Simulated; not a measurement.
# Li3TaS4: what a guessed cell relaxes into, part 3 of 4

Aim: relax a trial structure of Li3TaS4 and see where it ends.

DFT PBE, scalar-relativistic, plane waves, PAW. Earlier steps stand in the parts before.

### 5 Relaxation on the finer mesh

The end of the coarse run is made exact in the group found at a tolerance of 0.06 Å and reduced to its primitive cell.

input.yaml

```yaml
crystal:
  lattice:
    - [7.4379156438, 0.0, 0.0]
    - [-3.7189578219, 6.4414238987, 0.0]
    - [0.0, 0.0, 3.1444421724]
  atoms:
    - { symbol: Li, position: [0.8594417502, 0.1405582498, 0.0] }
    - { symbol: Li, position: [0.8594417502, 0.7188835004, 0.0] }
    - { symbol: Li, position: [0.2811164996, 0.1405582498, 0.0] }
    - { symbol: Ta, position: [0.3333333333, 0.6666666667, 0.0] }
    - { symbol: S, position: [0.0387846055, 0.5193923027, 0.5] }
    - { symbol: S, position: [0.0, 0.0, 0.5] }
    - { symbol: S, position: [0.4806076973, 0.5193923027, 0.5] }
    - { symbol: S, position: [0.4806076973, 0.9612153945, 0.5] }
basis:
  ecutwfc: 420
kpoints:
  mp_grid: { grid: [6, 6, 12] }
hamiltonian:
  xc: pbe
scf:
  occupations: { method: gaussian, width: 0.02 }
output:
  forces: true
  stress: true
  eigenvalues: true
relax:
  adjacent_minimum: "off"
  f_tol: 0.01
  max_steps: 80
  cell: { stress_tol: 0.05 }
```

The run is started by

```bash
$ dft run input.yaml --threads 1 --pin off --max-ram 2560MiB --backend cpu --events-out ev --progress --plain --runs-dir out
```

Log:

```text
Warning: RAYON_NUM_THREADS=1 ignored (pool sized by the plan → 1); use --threads N
[... 10 set-up lines as earlier in the session ...]
Crystal: 8 atoms, lattice volume = 150.653 Å³
Basis set: ecut = 420 eV, 2939 PW (Γ), exchange–correlation on 100×100×48 points (8 copies of the dense FFT grid, shifted against one another)
Bands: 31, of which v1, the nominal top of the filled ones, is band 23 counted from 1 (22 counted from 0)
[... 1 set-up line as earlier in the session ...]
Space group: P-6m2 (ITA 187), of the structure as read, at distance tolerance 5.3e-5 Å
k-points: 49 of 432 (time reversal used)
[... 10 set-up lines as earlier in the session ...]
SCF iter   1: F=—  HF=-14163.004065 eV  |F-HF|=—  |Δ(HF+E_count)|=         —  Δρ=8.42e-3  dr2=4.71e-1  ethr=1.77e-3  ⟨swp⟩=6.6  Hψ=7334  notcnv=0
preconditioner: auto → Resta (q_TF=auto, 2.239 Å⁻¹)  ε∞=4.8  [insulator: Δε(μ)=0.056 eV  Ē_g=8.794 eV  σ=0.020 eV  W_gap=0.95  n_scr=32 (ndim 8)  ℏωp=17.1 eV  f_vac=0.030  D(μ)=0.73/eV (n_scr^D=0)  ε∞_Penn≈4.8]
SCF iter   2: F=—  HF=-14163.009588 eV  |F-HF|=—  |Δ(HF+E_count)|=   5.52e-3  Δρ=7.80e-3  dr2=2.85e-1  ethr=1.02e-3  ⟨swp⟩=2.8  Hψ=2235  notcnv=0  defer=138
SCF iter   3: F=—  HF=-14162.965200 eV  |F-HF|=—  |Δ(HF+E_count)|=   4.44e-2  Δρ=4.10e-3  dr2=6.90e-2  ethr=6.19e-4  ⟨swp⟩=1.2  Hψ=1396  notcnv=0  defer=138
SCF iter   4: F=—  HF=-14162.988263 eV  |F-HF|=—  |Δ(HF+E_count)|=   2.31e-2  Δρ=7.35e-3  dr2=2.83e-1  ethr=1.50e-4  ⟨swp⟩=2.1  Hψ=2254  notcnv=0  defer=136  recentre
SCF iter   5: F=—  HF=-14162.967348 eV  |F-HF|=—  |Δ(HF+E_count)|=   2.09e-2  Δρ=3.57e-3  dr2=7.51e-2  ethr=1.50e-4  ⟨swp⟩=1.0  Hψ=1469  notcnv=0  defer=135
SCF iter   6: F=—  HF=-14162.964253 eV  |F-HF|=—  |Δ(HF+E_count)|=   3.10e-3  Δρ=2.48e-3  dr2=3.58e-2  ethr=1.50e-4  ⟨swp⟩=1.0  Hψ=1384  notcnv=0  defer=135
SCF iter   7: F=—  HF=-14162.962082 eV  |F-HF|=—  |Δ(HF+E_count)|=   2.17e-3  Δρ=9.01e-4  dr2=4.86e-3  ethr=7.77e-5  ⟨swp⟩=1.0  Hψ=1384  notcnv=0  defer=135
SCF iter   8: F=—  HF=-14162.961913 eV  |F-HF|=—  |Δ(HF+E_count)|=   1.69e-4  Δρ=4.31e-5  dr2=5.28e-6  ethr=1.06e-5  ⟨swp⟩=1.0  Hψ=1658  notcnv=0  defer=135
SCF iter   9: F=—  HF=-14162.961952 eV  |F-HF|=—  |Δ(HF+E_count)|=   3.88e-5  Δρ=1.54e-4  dr2=1.37e-4  ethr=1.15e-8  ⟨swp⟩=2.0  Hψ=2043  notcnv=0  defer=135
SCF iter  10: F=—  HF=-14162.961948 eV  |F-HF|=—  |Δ(HF+E_count)|=   3.92e-6  Δρ=4.20e-5  dr2=9.77e-6  ethr=1.15e-8  ⟨swp⟩=2.0  Hψ=1792  notcnv=0  defer=135
SCF iter  11: F=—  HF=-14162.961948 eV  |F-HF|=—  |Δ(HF+E_count)|=   1.58e-7  Δρ=2.67e-5  dr2=4.18e-6  ethr=1.15e-8  ⟨swp⟩=1.0  Hψ=1394  notcnv=0  defer=135
SCF iter  12: F=—  HF=-14162.961948 eV  |F-HF|=—  |Δ(HF+E_count)|=   8.64e-8  Δρ=1.56e-5  dr2=1.42e-6  ethr=9.09e-9  ⟨swp⟩=1.0  Hψ=1384  notcnv=0  defer=135
SCF iter  13: F=—  HF=-14162.961948 eV  |F-HF|=—  |Δ(HF+E_count)|=   3.86e-8  Δρ=5.90e-6  dr2=2.04e-7  ethr=3.08e-9  ⟨swp⟩=1.0  Hψ=1384  notcnv=0  defer=135
SCF iter  14: F=-14162.961948 eV  HF=-14162.961948 eV  |F-HF|=1.19e-9  |Δ(HF+E_count)|=   6.45e-9  Δρ=4.71e-7  dr2=1.30e-9  ethr=2.17e-10  ⟨swp⟩=8.5  Hψ=5133  notcnv=0
SCF 1 converged in 14 iterations: F = -14162.961948 eV  dr2 = 1.30e-9
relax step   1: F+E_penalty+E_count = -14162.96194792 eV  Δ(F+E_penalty+E_count) = +0.000e0 eV  max|allowed force component| = 1.313e-1 eV/Å  Δτ_max = 0.0000 Å  P = +0.200 GPa  Ω = 150.653 Å³  (14 SCF iters, dr2 threshold 1.00e-7 eV, accepted)
Crystal: 8 atoms, lattice volume = 149.691 Å³
[... 2 set-up lines as earlier in the session ...]
iter 1 solved again at ethr=2.21e-4 eV; its pass at ethr=3.10e-3 eV (dr2=1.01e-1 eV) is discarded
SCF iter   1: F=—  HF=-14162.998972 eV  |F-HF|=—  |Δ(HF+E_count)|=         —  Δρ=4.69e-3  dr2=1.02e-1  ethr=2.21e-4  ⟨swp⟩=1.8  Hψ=7611  notcnv=0
preconditioner: auto → Resta (q_TF=auto, 2.241 Å⁻¹)  ε∞=4.8  [insulator: Δε(μ)=0.075 eV  Ē_g=8.751 eV  σ=0.020 eV  W_gap=0.50  n_scr=20 (ndim 8)  ℏωp=17.2 eV  f_vac=0.030  D(μ)=0.53/eV (n_scr^D=0)  ε∞_Penn≈4.8]
SCF iter   2: F=—  HF=-14162.973620 eV  |F-HF|=—  |Δ(HF+E_count)|=   2.54e-2  Δρ=2.24e-3  dr2=2.56e-2  ethr=2.21e-4  ⟨swp⟩=2.6  Hψ=2292  notcnv=0
SCF iter   3: F=—  HF=-14162.979785 eV  |F-HF|=—  |Δ(HF+E_count)|=   6.16e-3  Δρ=6.52e-3  dr2=2.07e-1  ethr=5.57e-5  ⟨swp⟩=2.4  Hψ=2448  notcnv=0  defer=105  recentre
SCF iter   4: F=—  HF=-14162.976962 eV  |F-HF|=—  |Δ(HF+E_count)|=   2.82e-3  Δρ=2.61e-3  dr2=3.90e-2  ethr=5.57e-5  ⟨swp⟩=2.4  Hψ=2409  notcnv=0  defer=132
SCF iter   5: F=—  HF=-14162.969586 eV  |F-HF|=—  |Δ(HF+E_count)|=   7.38e-3  Δρ=1.50e-3  dr2=1.41e-2  ethr=5.57e-5  ⟨swp⟩=1.4  Hψ=1831  notcnv=0  defer=96
SCF iter   6: F=—  HF=-14162.972927 eV  |F-HF|=—  |Δ(HF+E_count)|=   3.34e-3  Δρ=4.60e-3  dr2=1.20e-1  ethr=3.07e-5  ⟨swp⟩=2.0  Hψ=1835  notcnv=0  defer=127  recentre
SCF iter   7: F=—  HF=-14162.968779 eV  |F-HF|=—  |Δ(HF+E_count)|=   4.15e-3  Δρ=1.08e-3  dr2=6.87e-3  ethr=3.07e-5  ⟨swp⟩=1.9  Hψ=1647  notcnv=0  defer=123
SCF iter   8: F=—  HF=-14162.968266 eV  |F-HF|=—  |Δ(HF+E_count)|=   5.14e-4  Δρ=6.91e-5  dr2=2.30e-5  ethr=1.49e-5  ⟨swp⟩=1.0  Hψ=1715  notcnv=0  defer=123
SCF iter   9: F=—  HF=-14162.968311 eV  |F-HF|=—  |Δ(HF+E_count)|=   4.50e-5  Δρ=1.98e-4  dr2=2.20e-4  ethr=5.00e-8  ⟨swp⟩=2.0  Hψ=1852  notcnv=0  defer=123
SCF iter  10: F=—  HF=-14162.968299 eV  |F-HF|=—  |Δ(HF+E_count)|=   1.11e-5  Δρ=4.01e-5  dr2=9.30e-6  ethr=5.00e-8  ⟨swp⟩=2.0  Hψ=1654  notcnv=0  defer=123
SCF iter  11: F=-14162.968298 eV  HF=-14162.968299 eV  |F-HF|=6.96e-7  |Δ(HF+E_count)|=   3.88e-7  Δρ=1.18e-5  dr2=7.59e-7  ethr=1.74e-9  ⟨swp⟩=7.8  Hψ=5916  notcnv=0
SCF 2 converged in 11 iterations: F = -14162.968298 eV  dr2 = 7.59e-7
relax step   2: F+E_penalty+E_count = -14162.96829833 eV  Δ(F+E_penalty+E_count) = -6.350e-3 eV  max|allowed force component| = 1.147e-1 eV/Å  Δτ_max = 0.0359 Å  P = +0.235 GPa  Ω = 149.691 Å³  energy of the carried Pulay correction = +6.444e-5 eV  (11 SCF iters, dr2 threshold 8.00e-7 eV, accepted)
Crystal: 8 atoms, lattice volume = 149.746 Å³
Basis set: ecut = 420 eV, 2927 PW (Γ), exchange–correlation on 100×100×48 points (8 copies of the dense FFT grid, shifted against one another)
iter 1 solved again at ethr=1.07e-4 eV; its pass at ethr=3.10e-3 eV (dr2=4.94e-2 eV) is discarded
SCF iter   1: F=—  HF=-14162.989406 eV  |F-HF|=—  |Δ(HF+E_count)|=         —  Δρ=3.80e-3  dr2=4.91e-2  ethr=1.07e-4  ⟨swp⟩=2.2  Hψ=7419  notcnv=0
preconditioner: auto → Resta (q_TF=auto, 2.241 Å⁻¹)  ε∞=4.9  [insulator: Δε(μ)=0.092 eV  Ē_g=8.738 eV  σ=0.020 eV  W_gap=0.51  n_scr=32 (ndim 8)  ℏωp=17.2 eV  f_vac=0.025  D(μ)=0.55/eV (n_scr^D=0)  ε∞_Penn≈4.9]
SCF iter   2: F=—  HF=-14162.980937 eV  |F-HF|=—  |Δ(HF+E_count)|=   8.47e-3  Δρ=1.84e-3  dr2=9.90e-3  ethr=1.07e-4  ⟨swp⟩=2.5  Hψ=2219  notcnv=0
SCF iter   3: F=—  HF=-14162.978983 eV  |F-HF|=—  |Δ(HF+E_count)|=   1.95e-3  Δρ=8.60e-4  dr2=3.27e-3  ethr=2.15e-5  ⟨swp⟩=2.6  Hψ=2417  notcnv=0
SCF iter   4: F=—  HF=-14162.978245 eV  |F-HF|=—  |Δ(HF+E_count)|=   7.37e-4  Δρ=2.83e-4  dr2=2.74e-4  ethr=7.11e-6  ⟨swp⟩=2.1  Hψ=2199  notcnv=0  defer=16
SCF iter   5: F=—  HF=-14162.978244 eV  |F-HF|=—  |Δ(HF+E_count)|=   1.20e-6  Δρ=8.53e-5  dr2=1.21e-5  ethr=5.95e-7  ⟨swp⟩=2.0  Hψ=2092  notcnv=0  defer=17
SCF iter   6: F=-14162.978250 eV  HF=-14162.978250 eV  |F-HF|=2.13e-7  |Δ(HF+E_count)|=   5.71e-6  Δρ=1.42e-5  dr2=4.14e-7  ethr=1.74e-9  ⟨swp⟩=7.0  Hψ=7597  notcnv=0
SCF 3 converged in 6 iterations: F = -14162.978250 eV  dr2 = 4.14e-7
relax step   3: F+E_penalty+E_count = -14162.97825015 eV  Δ(F+E_penalty+E_count) = -9.952e-3 eV  max|allowed force component| = 9.571e-2 eV/Å  Δτ_max = 0.0733 Å  P = -0.456 GPa  Ω = 149.746 Å³  energy of the carried Pulay correction = +6.072e-5 eV  (6 SCF iters, dr2 threshold 8.00e-7 eV, accepted)
Crystal: 8 atoms, lattice volume = 149.303 Å³
iter 1 solved again at ethr=5.48e-4 eV; its pass at ethr=3.10e-3 eV (dr2=2.52e-1 eV) is discarded
SCF iter   1: F=—  HF=-14162.997059 eV  |F-HF|=—  |Δ(HF+E_count)|=         —  Δρ=6.97e-3  dr2=2.53e-1  ethr=5.48e-4  ⟨swp⟩=2.0  Hψ=6277  notcnv=0
preconditioner: auto → LDOS  [insulator: Δε(μ)=0.037 eV  Ē_g=8.788 eV  σ=0.020 eV  W_gap=0.81  n_scr=32 (ndim 8)  ℏωp=17.2 eV  f_vac=0.029  D(μ)=2.84/eV (n_scr^D=12)  ε∞_Penn≈4.8  β→1.0]
SCF iter   2: F=—  HF=-14162.990323 eV  |F-HF|=—  |Δ(HF+E_count)|=   6.74e-3  Δρ=2.11e-3  dr2=2.60e-2  ethr=5.48e-4  ⟨swp⟩=2.4  Hψ=1892  notcnv=0
preconditioner: auto → Resta (q_TF=auto, 2.242 Å⁻¹)  ε∞=4.8  [insulator: Δε(μ)=0.101 eV  Ē_g=8.768 eV  σ=0.020 eV  W_gap=0.54  n_scr=32 (ndim 8)  ℏωp=17.2 eV  f_vac=0.029  D(μ)=0.62/eV (n_scr^D=0)  ε∞_Penn≈4.8  β→0.5]
SCF iter   3: F=—  HF=-14162.986469 eV  |F-HF|=—  |Δ(HF+E_count)|=   3.85e-3  Δρ=1.48e-3  dr2=1.57e-2  ethr=5.66e-5  ⟨swp⟩=2.0  Hψ=2041  notcnv=0  defer=98
SCF iter   4: F=—  HF=-14162.984446 eV  |F-HF|=—  |Δ(HF+E_count)|=   2.02e-3  Δρ=1.19e-3  dr2=9.22e-3  ethr=3.42e-5  ⟨swp⟩=1.0  Hψ=1445  notcnv=0  defer=106
SCF iter   5: F=—  HF=-14162.982591 eV  |F-HF|=—  |Δ(HF+E_count)|=   1.85e-3  Δρ=6.13e-4  dr2=2.16e-3  ethr=2.00e-5  ⟨swp⟩=1.6  Hψ=1475  notcnv=0  defer=107
SCF iter   6: F=—  HF=-14162.983645 eV  |F-HF|=—  |Δ(HF+E_count)|=   1.05e-3  Δρ=2.20e-3  dr2=2.77e-2  ethr=4.70e-6  ⟨swp⟩=2.0  Hψ=2007  notcnv=0  defer=107  recentre
SCF iter   7: F=—  HF=-14162.982455 eV  |F-HF|=—  |Δ(HF+E_count)|=   1.19e-3  Δρ=2.89e-4  dr2=4.79e-4  ethr=4.70e-6  ⟨swp⟩=2.0  Hψ=1911  notcnv=0  defer=107
SCF iter   8: F=—  HF=-14162.982473 eV  |F-HF|=—  |Δ(HF+E_count)|=   1.78e-5  Δρ=4.99e-5  dr2=1.32e-5  ethr=1.04e-6  ⟨swp⟩=1.0  Hψ=1697  notcnv=0  defer=107
SCF iter   9: F=—  HF=-14162.982472 eV  |F-HF|=—  |Δ(HF+E_count)|=   7.54e-7  Δρ=2.46e-5  dr2=3.48e-6  ethr=2.86e-8  ⟨swp⟩=1.0  Hψ=1391  notcnv=0  defer=107
SCF iter  10: F=-14162.982472 eV  HF=-14162.982472 eV  |F-HF|=6.70e-8  |Δ(HF+E_count)|=   2.66e-7  Δρ=3.73e-6  dr2=7.39e-8  ethr=1.53e-9  ⟨swp⟩=8.2  Hψ=6416  notcnv=0
SCF 4 converged in 10 iterations: F = -14162.982472 eV  dr2 = 7.39e-8
relax step   4: F+E_penalty+E_count = -14162.98247191 eV  Δ(F+E_penalty+E_count) = -4.222e-3 eV  max|allowed force component| = 1.312e-2 eV/Å  Δτ_max = 0.0351 Å  P = -0.055 GPa  Ω = 149.303 Å³  energy of the carried Pulay correction = +9.054e-5 eV  (10 SCF iters, dr2 threshold 7.05e-7 eV, accepted)
Crystal: 8 atoms, lattice volume = 148.817 Å³
Basis set: ecut = 420 eV, 2915 PW (Γ), exchange–correlation on 100×100×48 points (8 copies of the dense FFT grid, shifted against one another)
iter 1 solved again at ethr=5.11e-6 eV; its pass at ethr=3.10e-3 eV (dr2=2.35e-3 eV) is discarded
SCF iter   1: F=—  HF=-14162.983330 eV  |F-HF|=—  |Δ(HF+E_count)|=         —  Δρ=7.60e-4  dr2=2.36e-3  ethr=5.11e-6  ⟨swp⟩=2.6  Hψ=6138  notcnv=0
preconditioner: auto → Resta (q_TF=auto, 2.243 Å⁻¹)  ε∞=4.8  [insulator: Δε(μ)=0.058 eV  Ē_g=8.784 eV  σ=0.020 eV  W_gap=0.51  n_scr=32 (ndim 8)  ℏωp=17.2 eV  f_vac=0.027  D(μ)=0.56/eV (n_scr^D=0)  ε∞_Penn≈4.8]
SCF iter   2: F=—  HF=-14162.982859 eV  |F-HF|=—  |Δ(HF+E_count)|=   4.71e-4  Δρ=2.25e-4  dr2=1.19e-4  ethr=5.11e-6  ⟨swp⟩=2.0  Hψ=1799  notcnv=0
preconditioner: auto → LDOS  [insulator: Δε(μ)=0.026 eV  Ē_g=8.788 eV  σ=0.020 eV  W_gap=0.60  n_scr=32 (ndim 8)  ℏωp=17.2 eV  f_vac=0.027  D(μ)=1.26/eV (n_scr^D=6)  ε∞_Penn≈4.8  β→1.0]
SCF iter   3: F=—  HF=-14162.982853 eV  |F-HF|=—  |Δ(HF+E_count)|=   5.93e-6  Δρ=1.25e-4  dr2=9.13e-5  ethr=2.60e-7  ⟨swp⟩=2.0  Hψ=2157  notcnv=0
SCF iter   4: F=—  HF=-14162.982894 eV  |F-HF|=—  |Δ(HF+E_count)|=   4.11e-5  Δρ=6.19e-5  dr2=1.50e-5  ethr=1.98e-7  ⟨swp⟩=2.0  Hψ=1979  notcnv=0
SCF iter   5: F=—  HF=-14162.982893 eV  |F-HF|=—  |Δ(HF+E_count)|=   1.23e-6  Δρ=1.53e-5  dr2=5.09e-7  ethr=3.25e-8  ⟨swp⟩=1.1  Hψ=1523  notcnv=0
SCF iter   6: F=—  HF=-14162.982893 eV  |F-HF|=—  |Δ(HF+E_count)|=   5.51e-8  Δρ=6.42e-6  dr2=1.05e-7  ethr=2.24e-10  ⟨swp⟩=6.6  Hψ=6139  notcnv=0
SCF iter   7: F=-14162.982893 eV  HF=-14162.982893 eV  |F-HF|=1.02e-9  |Δ(HF+E_count)|=  3.42e-10  Δρ=1.02e-6  dr2=1.10e-9  ethr=2.24e-10  ⟨swp⟩=4.4  Hψ=4953  notcnv=0
SCF 5 converged in 7 iterations: F = -14162.982893 eV  dr2 = 1.10e-9
relax step   5: F+E_penalty+E_count = -14162.98289327 eV  Δ(F+E_penalty+E_count) = -4.214e-4 eV  max|allowed force component| = 7.045e-3 eV/Å  Δτ_max = 0.0072 Å  P = +0.016 GPa  Ω = 148.817 Å³  energy of the carried Pulay correction = +1.233e-4 eV  (7 SCF iters, dr2 threshold 1.03e-7 eV, accepted)
[... 1 set-up line as earlier in the session ...]
iter 1 solved again at ethr=2.06e-7 eV; its pass at ethr=3.10e-3 eV (dr2=9.47e-5 eV) is discarded
SCF iter   1: F=—  HF=-14162.982720 eV  |F-HF|=—  |Δ(HF+E_count)|=         —  Δρ=9.55e-6  dr2=1.78e-8  ethr=2.06e-7  ⟨swp⟩=3.1  Hψ=11173  notcnv=0
eigensolver tolerance schedule: the retry pair's looser diagonalisation over-reported the residual by 5322.75 of it (diagonalisation noise at 0.55 of the residual, at the tolerance the schedule requests for it); recorded, not acted on — ethr = c·dr2/N_el stays at c = 1.0e-1
preconditioner: auto → LDOS  [insulator: Δε(μ)=0.025 eV  Ē_g=8.788 eV  σ=0.020 eV  W_gap=0.61  n_scr=32 (ndim 8)  ℏωp=17.2 eV  f_vac=0.028  D(μ)=1.37/eV (n_scr^D=6)  ε∞_Penn≈4.8  β→1.0]
SCF iter   2: F=—  HF=-14162.982778 eV  |F-HF|=—  |Δ(HF+E_count)|=   5.77e-5  Δρ=1.70e-6  dr2=4.34e-9  ethr=3.87e-11  ⟨swp⟩=3.0  Hψ=3040  notcnv=0
SCF iter   3: F=—  HF=-14162.982778 eV  |F-HF|=—  |Δ(HF+E_count)|=  8.80e-10  Δρ=6.43e-7  dr2=1.84e-9  ethr=9.43e-12  ⟨swp⟩=2.0  Hψ=2509  notcnv=0
SCF iter   4: F=—  HF=-14162.982778 eV  |F-HF|=—  |Δ(HF+E_count)|=  7.82e-11  Δρ=2.75e-7  dr2=3.02e-10  ethr=4.00e-12  ⟨swp⟩=2.0  Hψ=2055  notcnv=0
SCF iter   5: F=-14162.982778 eV  HF=-14162.982778 eV  |F-HF|=9.09e-12  |Δ(HF+E_count)|=  4.55e-11  Δρ=8.79e-8  dr2=1.40e-11  ethr=1.00e-12  ⟨swp⟩=4.3  Hψ=4810  notcnv=0
SCF 6 converged in 5 iterations: F = -14162.982778 eV  dr2 = 1.40e-11
relax step   6: F+E_penalty+E_count = -14162.98277821 eV  Δ(F+E_penalty+E_count) = +1.151e-4 eV  max|allowed force component| = 7.040e-3 eV/Å  Δτ_max = 0.0000 Å  P = +0.015 GPa  Ω = 148.817 Å³  stress off target by 2.92e-2 GPa  SCF on the basis re-selected at this cell (its energy is not comparable with the rows above)  (5 SCF iters)
basis re-selected at this cell: Δ(F+E_penalty+E_count) = +1.151e-4 eV, ΔP = -0.001 GPa vs the last step (what re-selecting the basis moved, of the pressure what is left beyond the Pulay correction that the steps carried, after the strain that the cell walked since its last selection, with what the two solves' SCF thresholds leave and, on support functions, any second-order correction that the steps lacked; it is no measure of the basis error at this ecutwfc). This SCF's stress stands 2.92e-2 GPa from its target on what of the cell is left free (relax.cell.stress_tol is 5.00e-2 GPa) and its largest allowed force component is 7.04e-3 eV/Å (relax.f_tol is 1.00e-2 eV/Å): within both
SCF converged after 5 iterations
Free energy (F): -14162.982778 eV
Harris-Foulkes:  -14162.982778 eV  (|F-HF|=9.09e-12)
Internal energy: -14162.982503 eV  (E = F + TS)
E sigma→0 (E₀):  -14162.982641 eV
Entropy (-TS):   -0.000275 eV (-0.034 meV/atom)
Fermi energy:    6.031411 eV
--- Per-component energies (eV) ---
  E_band       = -525.408923
  E_kinetic    = 859.143312
  E_local      = -2437.597955  (includes V_loc(G=0)·N_el)
  E_nonlocal   = 28.317759
  E_hartree    = 896.368811
  E_xc         = -640.566348
  E_vxc        = -597.106241  (∫ρ·V_xc dr)
  E_paw        = -10860.773871  (= ΣΔE_a)
  E_vpaw       = -170.903537  (= ΣTr[D̂ρ^β])
  E_aug_tail   = 0.000174  (compensation charges beyond the density's cutoff)
  E_ewald      = -2007.874386
  E_smearing   = -0.000275  (= −TS)
  E_closure    = 0.000000  (closes the sum)
  Σ components = -14162.982778   (vs F -14162.982778, Δ=0.00e0)
--- Forces (eV/Å), atoms counted from 1 ---
  atom   1  Li    -0.00609661     0.00351988    -0.00000000
  atom   2  Li    -0.00000000    -0.00703976    -0.00000000
  atom   3  Li     0.00609661     0.00351988    -0.00000000
  atom   4  Ta     0.00000000    -0.00000000    -0.00000000
  atom   5  S      0.00191151     0.00110361    -0.00000000
  atom   6  S      0.00000000    -0.00000000    -0.00000000
  atom   7  S     -0.00191151     0.00110361     0.00000000
  atom   8  S     -0.00000000    -0.00220722    -0.00000000
  max |Σ_I F_I| component: 1.27e-16 eV/Å
--- Stress (GPa, compression-positive) ---
        0.008624       0.000000      -0.000000
       -0.000000       0.008624       0.000000
       -0.000000       0.000000       0.029246
  P = ⅓ Tr σ = 0.0155 GPa (0.155 kbar)
--- Band table (eV; the first three rows and the last of 49) ---
  k-point 0: bands = ["-62.9067", "-39.9656", "-39.9630", "-39.9630", "-29.4844", "-29.4844", "-29.1099", "-8.0620", "-6.8694", "-6.8694", "-6.1318", "-0.3480", "1.1945", "1.1945", "3.2922", "3.2922", "3.8142", "3.9262", "3.9262", "4.1938", "4.1938", "4.7317", "5.5251", "6.6007", "7.8235", "7.8235", "9.3102", "9.7726", "9.7726", "10.8228", "10.8228"]
  k-point 1: bands = ["-62.9055", "-39.9653", "-39.9627", "-39.9627", "-29.4809", "-29.4809", "-29.1379", "-7.9706", "-6.8320", "-6.8320", "-6.0705", "-0.2068", "1.2240", "1.2240", "3.0929", "3.0929", "3.7786", "3.7786", "3.8750", "4.3036", "4.3646", "4.3646", "5.6101", "6.1129", "7.9131", "7.9131", "9.4046", "9.4046", "9.5156", "11.0676", "11.0929"]
  k-point 2: bands = ["-62.9023", "-39.9643", "-39.9618", "-39.9618", "-29.4712", "-29.4712", "-29.2136", "-7.7104", "-6.7275", "-6.7275", "-5.8942", "0.1947", "1.2640", "1.2640", "2.7073", "2.7073", "3.2447", "3.5753", "3.5753", "4.0493", "4.5454", "4.5454", "5.0222", "6.0142", "7.9722", "7.9722", "9.0468", "9.0468", "9.9044", "11.3825", "11.3825"]
  k-point 48: bands = ["-62.8893", "-39.9602", "-39.9581", "-39.9580", "-29.5140", "-29.4313", "-29.4313", "-6.3333", "-6.2734", "-6.2393", "-5.0161", "-0.0921", "0.8661", "0.9532", "1.5034", "1.7538", "1.9011", "2.7014", "3.6025", "3.7839", "3.8307", "5.0097", "5.2008", "6.3013", "6.5551", "9.1358", "9.7492", "9.9050", "10.7947", "10.8128", "11.1140"]
--- Relaxed structure (5 steps of the walk, 5 accepted, 1 SCFs on fresh bases) ---
  F+E_penalty+E_count = -14162.98277821 eV   max|allowed force component| = 7.040e-3 eV/Å   (the final SCF, on the basis selected at the relaxed cell)
  cell:  # Å, volume = 148.8174 Å³
    - [7.429962092032281, 0.0, 0.0]
    - [-3.7149810460161405, 6.434535920855329, 0.0]
    - [0.0, 0.0, 3.1127897133607796]
  atoms:
    - { symbol: Li, position: [0.8531315288981751, 0.14686847110182472, 0.0] }
    - { symbol: Li, position: [0.8531315288981751, 0.7062630577963501, 0.0] }
    - { symbol: Li, position: [0.29373694220364965, 0.14686847110182472, 0.0] }
    - { symbol: Ta, position: [0.3333333333333333, 0.6666666666666665, 0.0] }
    - { symbol: S, position: [0.03643391750560143, 0.5182169587528006, 0.5] }
    - { symbol: S, position: [4.924988843106818e-17, -7.425892818986867e-17, 0.5] }
    - { symbol: S, position: [0.4817830412471994, 0.5182169587528006, 0.5] }
    - { symbol: S, position: [0.4817830412471993, 0.9635660824943983, 0.5] }
```

It took 5.4 min on 1 thread of AMD EPYC (Zen 3), shared host; peak memory 0.52 GiB.

Step by step:

```csv
step,energy from step 1 (eV/cell),largest force component (eV/Å),pressure (GPa),volume (Å³)
1,0.0000,0.1313,0.20,150.65
2,-0.0063,0.1147,0.23,149.69
3,-0.0163,0.0957,-0.46,149.75
4,-0.0205,0.0131,-0.05,149.30
5,-0.0209,0.0070,0.02,148.82
6,-0.0208,0.0070,0.02,148.82
```

Step 1 is the start. Step 6 repeats the geometry before it on a plane-wave basis chosen anew for that cell, so its energy need not be comparable with the rows above.

|  | before | after | change |
| --- | --- | --- | --- |
| a (Å) | 7.438 | 7.430 | -0.1 % |
| b (Å) | 7.438 | 7.430 | -0.1 % |
| c (Å) | 3.144 | 3.113 | -1.0 % |
| volume (Å³/atom) | 18.83 | 18.60 | -1.2 % |
| shortest distance (Å) | 2.398 | 2.448 | +2.1 % |
| space group (0.01 Å) | P-6m2 | P-6m2 | same |

The run keeps the 12 symmetry operations of the start, so it could not have lowered the symmetry.

(Continued in part 4 of 4.)
